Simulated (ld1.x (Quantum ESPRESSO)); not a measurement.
# Nickel: generating and testing a PAW potential

Task: generate the file, and judge it by its errors in other configurations, its logarithmic derivatives, its ghosts and its cutoff.

Method: ld1.x (Quantum ESPRESSO) 7.5, PBEsol, scalar-relativistic.

## 1. The atom and the settings

Typed settings, in words:

| Property | Result |
| --- | --- |
| element | nickel (Ni, Z = 28) |
| type | PAW |
| frozen core | [Ne] |
| valence charge | 18 |
| reference configuration | 3s2 3p6 3d8 4s0 4p0 (charge +2) |
| partial waves | 3s (bound): rcut 1.00, rcutus 1.25 bohr; 4s (bound, empty): rcut 1.00, rcutus 1.25 bohr; 3p (bound): rcut 1.05, rcutus 1.25 bohr; 4p (bound, empty): rcut 1.05, rcutus 1.25 bohr; 3d (bound): rcut 1.55, rcutus 1.75 bohr; 3d channel at -0.55 Ry: rcut 1.55, rcutus 1.75 bohr |
| local potential | all-electron potential smoothed inside 1.25 bohr (lloc = -1) |
| core correction | Bessel-smoothed model core inside 0.65 bohr |
| augmentation charge | BESSEL, radius 0.95 bohr |

The outer shells as boxes (Hund's rule for the drawing; the calculation is spin-unpolarised):

```
[Ne] core
3s [↑↓]
3p [↑↓][↑↓][↑↓]
3d [↑↓][↑↓][↑↓][↑ ][↑ ]
4s [  ]
4p [  ][  ][  ]
```

## 2. Generation

File Ni.in:

```
 &input
   title='Ni', zed=28., rel=1, dft='PBESOL', iswitch=3,
   config='[Ar] 3d8 4s0 4p0',
   nld=3, rlderiv=1.90, eminld=-12.0, emaxld=5.0, deld=0.04
 /
 &inputp
   pseudotype=3, lpaw=.true., tm=.true., lloc=-1, rcloc=1.25,
   nlcc=.true., new_core_ps=.true., rcore=0.65,
   which_augfun='BESSEL', rmatch_augfun=0.95,
   file_pseudopw='Ni.UPF', file_wfcaegen='ae.wfc', file_wfcncgen='nc.wfc', file_beta='beta', file_chi='chi', file_wfcusgen='us.wfc'
 /
6
3S  1  0   2.00   0.00  1.00  1.25  0.0
4S  2  0   0.00   0.00  1.00  1.25  0.0
3P  2  1   6.00   0.00  1.05  1.25  0.0
4P  3  1   0.00   0.00  1.05  1.25  0.0
3D  3  2   8.00   0.00  1.55  1.75  0.0
3D  3  2   0.00  -0.55  1.55  1.75  0.0
 &test
   configts(1)='3s2 3p6 3d8 4s0 4p0'
 /
```

On the command line:

```console
$ ld1.x < Ni.in > Ni.out
```

What the program wrote to Ni.out (without the banner and most projector matrices):

```text
     Program LD1 v.7.5
     --------------------------- All-electron run ----------------------------

     Ni
     scalar relativistic calculation

     atomic number is 28.00
     dft =PBESOL   lsd =0 sic =0 latt =0  beta=0.20 tr2=1.0E-14
     Exchange-correlation= PBESOL
                           (   1   4  10   8   0   0   0)
     mesh =1195 r(mesh) =  98.77016 a.u. xmin = -7.00 dx = 0.01250
     1 Ry =  13.60569312 eV, c = 137.03599908

     n l     nl                  e(Ry)          e(Ha)          e(eV)
     1 0     1S 1( 2.00)      -604.4636      -302.2318     -8224.1465
     2 0     2S 1( 2.00)       -73.5099       -36.7550     -1000.1531
     2 1     2P 1( 6.00)       -63.4664       -31.7332      -863.5040
     3 0     3S 1( 2.00)        -9.5855        -4.7927      -130.4168
     3 1     3P 1( 6.00)        -6.6824        -3.3412       -90.9185
     3 2     3D 1( 8.00)        -2.0829        -1.0415       -28.3394
     4 0     4S 1( 0.00)        -1.5764        -0.7882       -21.4481
     4 1     4P 1( 0.00)        -1.0877        -0.5439       -14.7993

     final scf error:  5.0E-15 reached in  40 iterations

     Etot =   -3036.518386 Ry,   -1518.259193 Ha,  -41313.937317 eV

     Ekin =    3078.423606 Ry,    1539.211803 Ha,   41884.086886 eV
     Encl =   -7253.939777 Ry,   -3626.969889 Ha,  -98694.878542 eV
     Eh   =    1261.996736 Ry,     630.998368 Ha,   17170.340310 eV
     Exc  =    -122.998950 Ry,     -61.499475 Ha,   -1673.485972 eV

     normalization and overlap integrals

     s(1S/1S) =  1.000000  <r> =   0.0541  <r2> =    0.0039  r(max) =   0.0353
     s(2S/2S) =  1.000000  <r> =   0.2451  <r2> =    0.0709  r(max) =   0.2055
     s(2P/2P) =  1.000000  <r> =   0.2154  <r2> =    0.0570  r(max) =   0.1641
     s(3S/3S) =  1.000000  <r> =   0.7414  <r2> =    0.6352  r(max) =   0.6410
     s(3P/3P) =  1.000000  <r> =   0.7796  <r2> =    0.7176  r(max) =   0.6491
     s(3D/3D) =  1.000000  <r> =   0.9678  <r2> =    1.2236  r(max) =   0.6331
     s(4S/4S) =  1.000000  <r> =   2.3442  <r2> =    6.2499  r(max) =   2.0244
     s(4P/4P) =  1.000000  <r> =   2.8358  <r2> =    9.1877  r(max) =   2.4116

     ------------------------ End of All-electron run ------------------------

     --------------------- Generating PAW atomic setup --------------------

      Generating local potential from pseudized AE potential:
      Matching radius rcloc =   1.2500

      Local pseudo, rcloc= 1.243 Estimated cut-off energy=    15.34 Ry

      Computing core charge for nlcc:

       r > 0.66 : true rho core
      Core charge pseudized with two Bessel functions
      Integrated core pseudo-charge :   0.93
      Wfc-us  3S rcutus= 1.243  Estimated cut-off energy=    35.09 Ry
      Wfc-us  4S rcutus= 1.243  Estimated cut-off energy=    72.07 Ry
      Wfc-us  3P rcutus= 1.243  Estimated cut-off energy=    54.19 Ry
      Wfc-us  4P rcutus= 1.243  Estimated cut-off energy=   101.10 Ry
      Wfc-us  3D rcutus= 1.764  Estimated cut-off energy=    38.03 Ry
      Wfc-us  3D rcutus= 1.764  Estimated cut-off energy=    68.33 Ry

     Required augmentation: BESSEL   radius:    0.950000
     Suggested rho cutoff for augmentation: 108.57 Ry

     Estimated PAW energy = -424.061748 Ryd

     The PAW screened D coefficients
     3.28652     3.14250     0.00000     0.00000     0.00000     0.00000
     3.14250     1.33588     0.00000     0.00000     0.00000     0.00000
     0.00000     0.00000    -3.78922    -0.39888     0.00000     0.00000
     0.00000     0.00000    -0.39888    -0.53079     0.00000     0.00000
     0.00000     0.00000     0.00000     0.00000    -2.11713    -1.02693
     0.00000     0.00000     0.00000     0.00000    -1.02693    -3.36892

     The PAW descreened D coefficients (US)
     1.55856    -0.40031     0.00000     0.00000     0.00000     0.00000
    -0.40031    -1.04916     0.00000     0.00000     0.00000     0.00000
     0.00000     0.00000     1.95909    -1.31441     0.00000     0.00000
     0.00000     0.00000    -1.31441    -1.71475     0.00000     0.00000
     0.00000     0.00000     0.00000     0.00000    12.54912     0.90796
     0.00000     0.00000     0.00000     0.00000     0.90796   -10.95451

     ------------------- End of pseudopotential generation -------------------

     [... the all-electron block is printed once more ...]


     Computing logarithmic derivative in   1.88998
     Computing logarithmic derivative in   1.88998
     Computing the partial wave expansion
     R is outside the sphere for l=    0 j= 0.00
     R is outside the sphere for l=    0 j= 0.00
     R is outside the sphere for l=    1 j= 0.00
     R is outside the sphere for l=    1 j= 0.00
     R is outside the sphere for l=    2 j= 0.00
     R is outside the sphere for l=    2 j= 0.00

     ---------------------- Testing the pseudopotential ----------------------

     Ni
     scalar relativistic calculation

     atomic number is 28.00   valence charge is 18.00
     dft = SLA  PW   PSX  PSC   lsd =0 sic =0 latt =0  beta=0.20 tr2=1.0E-14
     mesh =1195 r(mesh) =  98.77016 xmin = -7.00 dx = 0.01250

     n l     nl             e AE (Ry)        e PS (Ry)    De AE-PS (Ry)
     1 0     3S   1( 2.00)       -9.58546       -9.58545       -0.00001
     2 1     3P   1( 6.00)       -6.68239       -6.68239        0.00000
     3 2     3D   1( 8.00)       -2.08291       -2.08291        0.00000
     2 0     4S   1( 0.00)       -1.57641       -1.57640       -0.00001
     3 1     4P   1( 0.00)       -1.08772       -1.08771       -0.00001

     eps = 4.2E-15  iter =  4

     Etot =   -3036.518386 Ry,   -1518.259193 Ha,  -41313.937317 eV
     Etotps =  -424.061744 Ry,    -212.030872 Ha,   -5769.653960 eV

     Ekin =     378.396274 Ry,     189.198137 Ha,    5148.343582 eV
     Encl =    -951.451377 Ry,    -475.725689 Ha,  -12945.155461 eV
     Ehrt =     271.992310 Ry,     135.996155 Ha,    3700.643900 eV
     Ecxc =    -122.998951 Ry,     -61.499475 Ha,   -1673.485980 eV
     (Ecc =      -1.881940 Ry,      -0.940970 Ha,     -25.605095 eV)

     ---------------------- End of pseudopotential test ----------------------
```

Run time: 2.2 s. Hardware: 1 thread of Neoverse-V1, shared host. This counts the later configuration tests of the new file too.

Partial waves on a coarse radial grid (AE all-electron, PS pseudo):

```
r (bohr)    4s AE    4s PS
   0.088   0.0682  -0.2374
   0.175   0.2071  -0.4422
   0.262   0.0707  -0.5929
   0.350  -0.1324  -0.6753
   0.438  -0.2799  -0.6833
   0.525  -0.3412  -0.6256
   0.612  -0.3282  -0.5177
   0.700  -0.2618  -0.3773
   0.788  -0.1631  -0.2249
   0.875  -0.0503  -0.0774
   0.962   0.0664   0.0581
   1.050   0.1809   0.1798
   1.138   0.2871   0.2872
   1.225   0.3813   0.3813
   1.312   0.4637   0.4637
   1.400   0.5346   0.5346
   1.487   0.5927   0.5927
   1.575   0.6399   0.6399
   1.662   0.6759   0.6759
   1.750   0.7025   0.7025
   1.838   0.7203   0.7203
   1.925   0.7303   0.7303
   2.012   0.7334   0.7334
   2.100   0.7308   0.7308
   2.188   0.7230   0.7230
   2.275   0.7112   0.7112
```

(Continued in part 2 of 2.)
